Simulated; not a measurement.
# SiB4C: what a guessed cell relaxes into, part 3 of 3

Where does this trial cell of SiB4C go when cell and atoms are let free?

DFT PBE, scalar-relativistic, plane waves, PAW.

## 5. Spin check on a coarse mesh

input.yaml reads:

```yaml
crystal:
  lattice:
    - [0.0, 2.7921213351, 2.7921213351]
    - [2.7921213351, 0.0, 2.7921213351]
    - [2.7921213351, 2.7921213351, 0.0]
  atoms:
    - { symbol: Si, position: [0.0, 0.0, 0.0] }
    - { symbol: B, position: [0.6236807676, 0.6236807676, 0.1289576972] }
    - { symbol: B, position: [0.6236807676, 0.1289576972, 0.6236807676] }
    - { symbol: B, position: [0.1289576972, 0.6236807676, 0.6236807676] }
    - { symbol: B, position: [0.6236807676, 0.6236807676, 0.6236807676] }
    - { symbol: C, position: [0.25, 0.25, 0.25], spin: 1.0 }
basis:
  ecutwfc: 420
kpoints:
  mp_grid: { grid: [6, 6, 6] }
hamiltonian:
  xc: pbe
scf:
  occupations: { method: gaussian, width: 0.1 }
  lower_state_search: "off"
output:
  forces: true
  stress: true
  eigenvalues: true
  populations: true
magnetization:
  spin_polarized: true
```

Run with:

```bash
dft run input.yaml --threads 1 --pin off --max-ram 2560MiB --backend cpu --events-out ev --progress --plain --runs-dir out
```

The program printed, shortened:

```text
[...]
SCF converged after 15 iterations
Magnetization: -0.0000 μB (10.0000 up, 10.0000 down)
Absolute magnetization: 0.0000 μB (∫|ρ↑−ρ↓|, with the PAW one-centre terms)
Spin contamination: 0.0000 ħ² per cell (⟨S²⟩ above its minimum at these occupations)
[...]
--- Löwdin populations: 6 sites ---
  site symbol       q [e]    m [muB]
     0     Si      2.8485     0.0000
     1      B      3.1508    -0.0000
     2      B      3.1508    -0.0000
     3      B      3.1508    -0.0000
     4      B      3.1508    -0.0000
     5      C      4.2803     0.0000
  spilling = 0.013404 (of n_electrons = 20.000000)
```

It took 3 s on 1 thread of Intel Xeon 6975P-C (Granite Rapids), shared host; peak memory 0.35 GiB.

Site by site:

```csv
atom,Löwdin electrons
Si1,2.85
B2,3.15
B3,3.15
B4,3.15
B5,3.15
C6,4.28
```

The Löwdin counts miss 0.27 of the 20 electrons, which the atomic orbitals do not span, so they are no charges.

The same cell is solved with trial moments on C. The largest site moment that stays is 0.00 μB and the cell's total 0.00 μB. The workflow keeps spin only above 0.25 μB on a site, so the next run goes without spin.

## 6. Full relaxation

The end of the coarse run is made exact in the group found at a tolerance of 0.06 Å and reduced to its primitive cell.

Changes to input.yaml since step 5:

```diff
@@ -11,3 +11,3 @@
     - { symbol: B, position: [0.6236807676, 0.6236807676, 0.6236807676] }
-    - { symbol: C, position: [0.25, 0.25, 0.25], spin: 1.0 }
+    - { symbol: C, position: [0.25, 0.25, 0.25] }
 basis:
@@ -15,3 +15,3 @@
 kpoints:
-  mp_grid: { grid: [6, 6, 6] }
+  mp_grid: { grid: [12, 12, 12] }
 hamiltonian:
@@ -20,3 +20,2 @@
   occupations: { method: gaussian, width: 0.1 }
-  lower_state_search: "off"
 output:
@@ -25,4 +24,6 @@
   eigenvalues: true
-  populations: true
-magnetization:
-  spin_polarized: true
+relax:
+  adjacent_minimum: "off"
+  f_tol: 0.01
+  max_steps: 80
+  cell: { stress_tol: 0.05 }
```

Run with:

```bash
dft run input.yaml --threads 1 --pin off --max-ram 2560MiB --backend cpu --events-out ev --progress --plain --runs-dir out
```

The program printed:

```text
Warning: RAYON_NUM_THREADS=1 ignored (pool sized by the plan → 1); use --threads N
[... 10 set-up lines as earlier in the session ...]
Crystal: 6 atoms, lattice volume = 43.534 Å³
Basis set: ecut = 420 eV, 869 PW (Γ), exchange–correlation on 54×54×54 points (8 copies of the dense FFT grid, shifted against one another)
Bands: 16, of which v1, the nominal top of the filled ones, is band 10 counted from 1 (9 counted from 0)
[... 1 set-up line as earlier in the session ...]
Space group: F-43m (ITA 216), of the structure as read, at distance tolerance 3.5e-5 Å
k-points: 72 of 1728 (time reversal used)
[... 10 set-up lines as earlier in the session ...]
SCF iter   1: F=—  HF=-1499.319474 eV  |F-HF|=—  |Δ(HF+E_count)|=         —  Δρ=8.56e-3  dr2=2.80e-2  ethr=1.77e-3  ⟨swp⟩=5.4  Hψ=6061  notcnv=0  defer=1
preconditioner: auto → Kerker (q_TF=auto, 2.397 Å⁻¹)  [metal: Δε(μ)=0.034 eV  Ē_g=10.345 eV  σ=0.100 eV  W_gap=0.19  n_scr=14 (ndim 8)  ℏωp=25.2 eV  f_vac=0.000  D(μ)=1.88/eV (n_scr^D=14)]
SCF iter   2: F=—  HF=-1499.315508 eV  |F-HF|=—  |Δ(HF+E_count)|=   3.97e-3  Δρ=5.01e-3  dr2=9.54e-3  ethr=1.40e-4  ⟨swp⟩=1.0  Hψ=1728  notcnv=0  defer=2
SCF iter   3: F=—  HF=-1499.313502 eV  |F-HF|=—  |Δ(HF+E_count)|=   2.01e-3  Δρ=3.52e-4  dr2=3.86e-5  ethr=4.77e-5  ⟨swp⟩=2.3  Hψ=1807  notcnv=0  defer=2
SCF iter   4: F=—  HF=-1499.313478 eV  |F-HF|=—  |Δ(HF+E_count)|=   2.41e-5  Δρ=5.70e-5  dr2=1.12e-6  ethr=1.93e-7  ⟨swp⟩=2.7  Hψ=1809  notcnv=0  defer=2
iter 5 did not close the SCF: its close was put off for the readings that it lacked (scf_convergence_deferred on its scf_iter line)
SCF iter   5: F=-1499.313477 eV  HF=-1499.313477 eV  |F-HF|=5.52e-9  |Δ(HF+E_count)|=   2.51e-7  Δρ=7.78e-6  dr2=1.79e-8  ethr=5.62e-9  ⟨swp⟩=2.3  Hψ=1841  notcnv=0  defer=2
SCF iter   6: F=-1499.313477 eV  HF=-1499.313477 eV  |F-HF|=2.07e-10  |Δ(HF+E_count)|=   1.56e-9  Δρ=8.15e-7  dr2=3.52e-10  ethr=8.97e-11  ⟨swp⟩=3.9  Hψ=4121  notcnv=0
SCF 1 converged in 6 iterations: F = -1499.313477 eV  dr2 = 3.52e-10
relax step   1: F+E_penalty+E_count = -1499.31347743 eV  Δ(F+E_penalty+E_count) = +0.000e0 eV  max|allowed force component| = 4.463e-2 eV/Å  Δτ_max = 0.0000 Å  P = -1.284 GPa  Ω = 43.534 Å³  (6 SCF iters, dr2 threshold 1.00e-7 eV, accepted)
Crystal: 6 atoms, lattice volume = 43.398 Å³
[... 2 set-up lines as earlier in the session ...]
iter 1 solved again at ethr=7.77e-7 eV; its pass at ethr=3.10e-3 eV (dr2=1.55e-4 eV) is discarded
SCF iter   1: F=—  HF=-1499.314913 eV  |F-HF|=—  |Δ(HF+E_count)|=         —  Δρ=4.43e-4  dr2=1.59e-4  ethr=7.77e-7  ⟨swp⟩=1.0  Hψ=6261  notcnv=0
preconditioner: auto → Kerker (q_TF=auto, 2.398 Å⁻¹)  [metal: Δε(μ)=0.031 eV  Ē_g=10.360 eV  σ=0.100 eV  W_gap=0.17  n_scr=14 (ndim 8)  ℏωp=25.2 eV  f_vac=0.000  D(μ)=1.87/eV (n_scr^D=14)]
SCF iter   2: F=—  HF=-1499.314867 eV  |F-HF|=—  |Δ(HF+E_count)|=   4.59e-5  Δρ=2.55e-4  dr2=5.38e-5  ethr=7.77e-7  ⟨swp⟩=1.0  Hψ=1152  notcnv=0
iter 3 did not close the SCF: its close was put off for the readings that it lacked (scf_convergence_deferred on its scf_iter line)
SCF iter   3: F=-1499.314851 eV  HF=-1499.314851 eV  |F-HF|=8.11e-8  |Δ(HF+E_count)|=   1.68e-5  Δρ=1.81e-5  dr2=1.38e-7  ethr=2.69e-7  ⟨swp⟩=2.6  Hψ=1761  notcnv=0
iter 4 did not close the SCF: its close was put off for the readings that it lacked (scf_convergence_deferred on its scf_iter line)
SCF iter   4: F=-1499.314851 eV  HF=-1499.314851 eV  |F-HF|=1.24e-9  |Δ(HF+E_count)|=   1.97e-8  Δρ=2.17e-6  dr2=2.17e-9  ethr=6.92e-10  ⟨swp⟩=2.5  Hψ=1939  notcnv=0
iter 5 did not close the SCF: its close was put off for the readings that it lacked (scf_convergence_deferred on its scf_iter line)
SCF iter   5: F=-1499.314851 eV  HF=-1499.314851 eV  |F-HF|=2.71e-11  |Δ(HF+E_count)|=  5.77e-10  Δρ=3.29e-7  dr2=5.16e-11  ethr=1.09e-11  ⟨swp⟩=2.1  Hψ=1856  notcnv=0
SCF iter   6: F=-1499.314851 eV  HF=-1499.314851 eV  |F-HF|=4.55e-13  |Δ(HF+E_count)|=  1.30e-11  Δρ=5.15e-8  dr2=1.08e-12  ethr=1.00e-12  ⟨swp⟩=1.0  Hψ=2603  notcnv=0
SCF 2 converged in 6 iterations: F = -1499.314851 eV  dr2 = 1.08e-12
relax step   2: F+E_penalty+E_count = -1499.31485063 eV  Δ(F+E_penalty+E_count) = -1.373e-3 eV  max|allowed force component| = 3.837e-2 eV/Å  Δτ_max = 0.0010 Å  P = -0.675 GPa  Ω = 43.398 Å³  energy of the carried Pulay correction = +2.525e-4 eV  (6 SCF iters, dr2 threshold 6.00e-7 eV, accepted)
Crystal: 6 atoms, lattice volume = 43.234 Å³
iter 1 solved again at ethr=7.43e-6 eV; its pass at ethr=3.10e-3 eV (dr2=1.49e-3 eV) is discarded
SCF iter   1: F=—  HF=-1499.316845 eV  |F-HF|=—  |Δ(HF+E_count)|=         —  Δρ=1.37e-3  dr2=1.52e-3  ethr=7.43e-6  ⟨swp⟩=1.0  Hψ=6278  notcnv=0
preconditioner: auto → Kerker (q_TF=auto, 2.399 Å⁻¹)  [metal: Δε(μ)=0.022 eV  Ē_g=10.390 eV  σ=0.100 eV  W_gap=0.12  n_scr=14 (ndim 8)  ℏωp=25.3 eV  f_vac=0.000  D(μ)=1.87/eV (n_scr^D=14)]
SCF iter   2: F=—  HF=-1499.316470 eV  |F-HF|=—  |Δ(HF+E_count)|=   3.75e-4  Δρ=7.64e-4  dr2=4.81e-4  ethr=7.43e-6  ⟨swp⟩=1.0  Hψ=1152  notcnv=0
SCF iter   3: F=—  HF=-1499.316279 eV  |F-HF|=—  |Δ(HF+E_count)|=   1.91e-4  Δρ=4.87e-5  dr2=6.25e-7  ethr=2.40e-6  ⟨swp⟩=2.4  Hψ=1768  notcnv=0
iter 4 did not close the SCF: its close was put off for the readings that it lacked (scf_convergence_deferred on its scf_iter line)
SCF iter   4: F=-1499.316279 eV  HF=-1499.316279 eV  |F-HF|=6.62e-9  |Δ(HF+E_count)|=   1.28e-7  Δρ=7.87e-6  dr2=1.78e-8  ethr=3.13e-9  ⟨swp⟩=2.4  Hψ=1814  notcnv=0
iter 5 did not close the SCF: its close was put off for the readings that it lacked (scf_convergence_deferred on its scf_iter line)
SCF iter   5: F=-1499.316279 eV  HF=-1499.316279 eV  |F-HF|=6.59e-11  |Δ(HF+E_count)|=   1.69e-9  Δρ=6.56e-7  dr2=1.69e-10  ethr=8.90e-11  ⟨swp⟩=2.1  Hψ=1769  notcnv=0
SCF iter   6: F=-1499.316279 eV  HF=-1499.316279 eV  |F-HF|=1.82e-12  |Δ(HF+E_count)|=  1.91e-11  Δρ=1.07e-7  dr2=4.09e-12  ethr=1.00e-12  ⟨swp⟩=1.0  Hψ=3229  notcnv=0
SCF 3 converged in 6 iterations: F = -1499.316279 eV  dr2 = 4.09e-12
relax step   3: F+E_penalty+E_count = -1499.31627932 eV  Δ(F+E_penalty+E_count) = -1.429e-3 eV  max|allowed force component| = 1.205e-2 eV/Å  Δτ_max = 0.0048 Å  P = +0.129 GPa  Ω = 43.234 Å³  energy of the carried Pulay correction = +5.594e-4 eV  (6 SCF iters, dr2 threshold 6.00e-7 eV, accepted)
Crystal: 6 atoms, lattice volume = 43.272 Å³
iter 1 solved again at ethr=1.56e-6 eV; its pass at ethr=3.10e-3 eV (dr2=3.11e-4 eV) is discarded
SCF iter   1: F=—  HF=-1499.316458 eV  |F-HF|=—  |Δ(HF+E_count)|=         —  Δρ=6.17e-4  dr2=3.17e-4  ethr=1.56e-6  ⟨swp⟩=1.0  Hψ=6244  notcnv=0
preconditioner: auto → Kerker (q_TF=auto, 2.399 Å⁻¹)  [metal: Δε(μ)=0.015 eV  Ē_g=10.382 eV  σ=0.100 eV  W_gap=0.09  n_scr=14 (ndim 8)  ℏωp=25.2 eV  f_vac=0.000  D(μ)=1.88/eV (n_scr^D=14)]
SCF iter   2: F=—  HF=-1499.316377 eV  |F-HF|=—  |Δ(HF+E_count)|=   8.07e-5  Δρ=3.41e-4  dr2=9.87e-5  ethr=1.56e-6  ⟨swp⟩=1.0  Hψ=1152  notcnv=0
SCF iter   3: F=—  HF=-1499.316324 eV  |F-HF|=—  |Δ(HF+E_count)|=   5.28e-5  Δρ=2.33e-5  dr2=1.02e-7  ethr=4.94e-7  ⟨swp⟩=2.2  Hψ=1724  notcnv=0
SCF iter   4: F=—  HF=-1499.316325 eV  |F-HF|=—  |Δ(HF+E_count)|=   4.33e-7  Δρ=4.19e-6  dr2=3.30e-9  ethr=5.11e-10  ⟨swp⟩=2.2  Hψ=1774  notcnv=0
iter 5 did not close the SCF: its close was put off for the readings that it lacked (scf_convergence_deferred on its scf_iter line)
SCF iter   5: F=-1499.316325 eV  HF=-1499.316325 eV  |F-HF|=2.27e-12  |Δ(HF+E_count)|=  1.03e-10  Δρ=2.77e-7  dr2=2.20e-11  ethr=1.65e-11  ⟨swp⟩=1.8  Hψ=1547  notcnv=0
SCF iter   6: F=-1499.316325 eV  HF=-1499.316325 eV  |F-HF|=2.27e-13  |Δ(HF+E_count)|=  1.59e-12  Δρ=3.27e-8  dr2=3.21e-13  ethr=1.00e-12  ⟨swp⟩=1.0  Hψ=2594  notcnv=0
SCF 4 converged in 6 iterations: F = -1499.316325 eV  dr2 = 3.21e-13
relax step   4: F+E_penalty+E_count = -1499.31632472 eV  Δ(F+E_penalty+E_count) = -4.540e-5 eV  max|allowed force component| = 1.297e-4 eV/Å  Δτ_max = 0.0024 Å  P = -0.003 GPa  Ω = 43.272 Å³  energy of the carried Pulay correction = +4.885e-4 eV  (6 SCF iters, dr2 threshold 4.18e-8 eV, accepted)
[... 1 set-up line as earlier in the session ...]
iter 1 solved again at ethr=1.10e-7 eV; its pass at ethr=3.10e-3 eV (dr2=2.19e-5 eV) is discarded
SCF iter   1: F=—  HF=-1499.315799 eV  |F-HF|=—  |Δ(HF+E_count)|=         —  Δρ=2.22e-5  dr2=3.45e-8  ethr=1.10e-7  ⟨swp⟩=3.0  Hψ=8685  notcnv=0
preconditioner: auto → Kerker (q_TF=auto, 2.399 Å⁻¹)  [metal: Δε(μ)=0.014 eV  Ē_g=10.381 eV  σ=0.100 eV  W_gap=0.08  n_scr=14 (ndim 8)  ℏωp=25.2 eV  f_vac=0.000  D(μ)=1.88/eV (n_scr^D=14)]
SCF iter   2: F=—  HF=-1499.315786 eV  |F-HF|=—  |Δ(HF+E_count)|=   1.29e-5  Δρ=1.20e-5  dr2=9.68e-9  ethr=1.73e-10  ⟨swp⟩=2.5  Hψ=1907  notcnv=0
SCF iter   3: F=—  HF=-1499.315786 eV  |F-HF|=—  |Δ(HF+E_count)|=   2.54e-8  Δρ=6.47e-7  dr2=1.07e-10  ethr=4.84e-11  ⟨swp⟩=2.0  Hψ=1886  notcnv=0
iter 4 did not close the SCF: its close was put off for the readings that it lacked (scf_convergence_deferred on its scf_iter line)
SCF iter   4: F=-1499.315786 eV  HF=-1499.315786 eV  |F-HF|=1.36e-12  |Δ(HF+E_count)|=  3.64e-12  Δρ=1.86e-7  dr2=8.48e-12  ethr=1.00e-12  ⟨swp⟩=1.2  Hψ=1309  notcnv=0
iter 5 did not close the SCF: its close was put off for the readings that it lacked (scf_convergence_deferred on its scf_iter line)
SCF iter   5: F=-1499.315786 eV  HF=-1499.315786 eV  |F-HF|=2.27e-13  |Δ(HF+E_count)|=  1.36e-12  Δρ=1.35e-8  dr2=9.45e-14  ethr=1.00e-12  ⟨swp⟩=1.0  Hψ=1152  notcnv=0
iter 6 did not close the SCF: its close was put off for the readings that it lacked (scf_convergence_deferred on its scf_iter line)
SCF iter   6: F=-1499.315786 eV  HF=-1499.315786 eV  |F-HF|=2.27e-13  |Δ(HF+E_count)|=    0.00e0  Δρ=2.84e-9  dr2=4.40e-15  ethr=1.00e-12  ⟨swp⟩=1.0  Hψ=1152  notcnv=0
iter 7 did not close the SCF: its close was put off for the readings that it lacked (scf_convergence_deferred on its scf_iter line)
SCF iter   7: F=-1499.315786 eV  HF=-1499.315786 eV  |F-HF|=0.00e0  |Δ(HF+E_count)|=    0.00e0  Δρ=1.08e-9  dr2=8.01e-16  ethr=1.00e-12  ⟨swp⟩=1.0  Hψ=1152  notcnv=0
SCF iter   8: F=-1499.315786 eV  HF=-1499.315786 eV  |F-HF|=4.55e-13  |Δ(HF+E_count)|=    0.00e0  Δρ=1.99e-10  dr2=7.13e-18  ethr=1.00e-12  ⟨swp⟩=1.0  Hψ=2592  notcnv=0
SCF 5 converged in 8 iterations: F = -1499.315786 eV  dr2 = 7.13e-18
relax step   5: F+E_penalty+E_count = -1499.31578576 eV  Δ(F+E_penalty+E_count) = +5.390e-4 eV  max|allowed force component| = 6.001e-5 eV/Å  Δτ_max = 0.0000 Å  P = -0.016 GPa  Ω = 43.272 Å³  stress off target by 1.65e-2 GPa  SCF on the basis re-selected at this cell (its energy is not comparable with the rows above)  (8 SCF iters)
basis re-selected at this cell: Δ(F+E_penalty+E_count) = +5.390e-4 eV, ΔP = -0.014 GPa vs the last step (what re-selecting the basis moved, of the pressure what is left beyond the Pulay correction that the steps carried, after the strain that the cell walked since its last selection, with what the two solves' SCF thresholds leave and, on support functions, any second-order correction that the steps lacked; it is no measure of the basis error at this ecutwfc). This SCF's stress stands 1.65e-2 GPa from its target on what of the cell is left free (relax.cell.stress_tol is 5.00e-2 GPa) and its largest allowed force component is 6.00e-5 eV/Å (relax.f_tol is 1.00e-2 eV/Å): within both
SCF converged after 8 iterations
Free energy (F): -1499.315786 eV
Harris-Foulkes:  -1499.315786 eV  (|F-HF|=4.55e-13)
Internal energy: -1499.306367 eV  (E = F + TS)
E sigma→0 (E₀):  -1499.311076 eV
Entropy (-TS):   -0.009419 eV (-1.570 meV/atom)
Fermi energy:    13.397648 eV
--- Per-component energies (eV) ---
  E_band       = 118.216744
  E_kinetic    = 316.355638
  E_local      = -49.122600  (includes V_loc(G=0)·N_el)
  E_nonlocal   = 98.589094
  E_hartree    = 14.597965
  E_xc         = -232.658098
  E_vxc        = -260.481668  (∫ρ·V_xc dr)
  E_paw        = -923.239600  (= ΣΔE_a)
  E_vpaw       = -16.319650  (= ΣTr[D̂ρ^β])
  E_aug_tail   = -0.000001  (compensation charges beyond the density's cutoff)
  E_ewald      = -723.828765
  E_smearing   = -0.009419  (= −TS)
  E_closure    = 0.000000  (closes the sum)
  Σ components = -1499.315786   (vs F -1499.315786, Δ=0.00e0)
--- Forces (eV/Å), atoms counted from 1 ---
  atom   1  Si    -0.00000000     0.00000000     0.00000000
  atom   2  B      0.00006001     0.00006001    -0.00006001
  atom   3  B      0.00006001    -0.00006001     0.00006001
  atom   4  B     -0.00006001     0.00006001     0.00006001
  atom   5  B     -0.00006001    -0.00006001    -0.00006001
  atom   6  C     -0.00000000     0.00000000     0.00000000
  max |Σ_I F_I| component: 3.61e-16 eV/Å
--- Stress (GPa, compression-positive) ---
       -0.016479      -0.000000      -0.000000
       -0.000000      -0.016479       0.000000
       -0.000000      -0.000000      -0.016479
  P = ⅓ Tr σ = -0.0165 GPa (-0.165 kbar)
--- Band table (eV; the first three rows and the last of 72) ---
  k-point 0: bands = ["-4.9139", "4.1119", "6.2089", "6.2089", "6.2089", "6.5716", "8.9517", "8.9517", "8.9517", "10.5888", "10.5888", "12.1459", "12.8446", "12.8446", "12.8446", "21.3229"]
  k-point 1: bands = ["-4.8291", "3.9327", "5.2301", "6.1466", "6.1466", "7.0704", "9.0373", "9.0373", "9.4569", "10.2811", "10.2811", "12.0158", "13.3872", "13.3872", "13.5161", "20.9617"]
  k-point 2: bands = ["-4.5750", "3.0761", "4.4953", "6.0143", "6.0143", "7.2363", "8.8564", "8.8564", "10.1196", "10.2470", "10.2470", "12.7320", "14.4814", "14.4814", "14.6881", "20.0519"]
  k-point 71: bands = ["-0.3696", "0.0452", "0.1235", "0.7541", "7.0908", "7.2459", "8.3207", "9.7427", "14.0448", "14.3508", "15.2504", "15.2597", "15.4073", "16.5615", "18.2012", "19.2084"]
--- Relaxed structure (4 steps of the walk, 4 accepted, 1 SCFs on fresh bases) ---
  F+E_penalty+E_count = -1499.31578576 eV   max|allowed force component| = 6.001e-5 eV/Å   (the final SCF, on the basis selected at the relaxed cell)
  cell:  # Å, volume = 43.2717 Å³
    - [-1.9362264241754134e-33, 2.7864924684223613, 2.7864924684223613]
    - [2.7864924684223613, -2.241998723211455e-33, 2.7864924684223613]
    - [2.7864924684223613, 2.7864924684223613, 2.7514684030744518e-33]
  atoms:
    - { symbol: Si, position: [1.941538426098971e-20, 3.4757016965113397e-34, -1.9415384260989957e-20] }
    - { symbol: B, position: [0.6228329214736139, 0.6228329214736139, 0.13150123557915783] }
    - { symbol: B, position: [0.6228329214736139, 0.13150123557915783, 0.6228329214736139] }
    - { symbol: B, position: [0.13150123557915783, 0.6228329214736139, 0.6228329214736139] }
    - { symbol: B, position: [0.6228329214736139, 0.6228329214736139, 0.6228329214736139] }
    - { symbol: C, position: [0.24999999999999997, 0.24999999999999997, 0.24999999999999997] }
```

Run time: 18 s. Hardware: 1 thread of Intel Xeon 6975P-C (Granite Rapids), shared host; peak memory 0.41 GiB.

Step by step:

| step | E - E(step 1) (eV/cell) | largest force component (eV/Å) | pressure (GPa) | volume (Å³) |
| --- | --- | --- | --- | --- |
| 1 | 0.0000 | 0.0446 | -1.28 | 43.53 |
| 2 | -0.0014 | 0.0384 | -0.67 | 43.40 |
| 3 | -0.0028 | 0.0120 | 0.13 | 43.23 |
| 4 | -0.0028 | 0.0001 | 0.00 | 43.27 |
| 5 | -0.0023 | 0.0001 | -0.02 | 43.27 |

Step 1 is the start. Step 5 repeats the geometry before it on a plane-wave basis chosen anew for that cell, so its energy need not be comparable with the rows above.

Lengths and angles in the start's conventional setting:

|  | before | after | change |
| --- | --- | --- | --- |
| a (Å) | 5.584 | 5.573 | -0.2 % |
| b (Å) | 5.584 | 5.573 | -0.2 % |
| c (Å) | 5.584 | 5.573 | -0.2 % |
| volume (Å³/atom) | 7.26 | 7.21 | -0.6 % |
| shortest distance (Å) | 1.953 | 1.936 | -0.9 % |
| space group (0.01 Å) | F-43m | F-43m | same |

The run keeps the 24 symmetry operations of the start, so it could not have lowered the symmetry.

## 7. Outcome

This closing draws on all 3 parts. Changes of volume or cell count from the first structure of part 1.

| quantity | value |
| --- | --- |
| symmetry at the end (tolerance 0.05 Å) | space group F-43m (No. 216) |
| conventional cell | a = 5.573 Å, b = 5.573 Å, c = 5.573 Å, α = 90.00°, β = 90.00°, γ = 90.00° |
| volume | 7.21 Å³/atom |
| energy over the elements | +1.85 eV/atom |
| gap on the mesh | none (metal) |

What this shows: The space group F-43m (No. 216) is kept, and the volume per atom shrinks by 20.1 % from the first guess. With a positive formation energy it can't be a ground state. No finished test with a distortion of lower symmetry is shown, so the end may be a saddle point. Other magnetic orders were not searched.
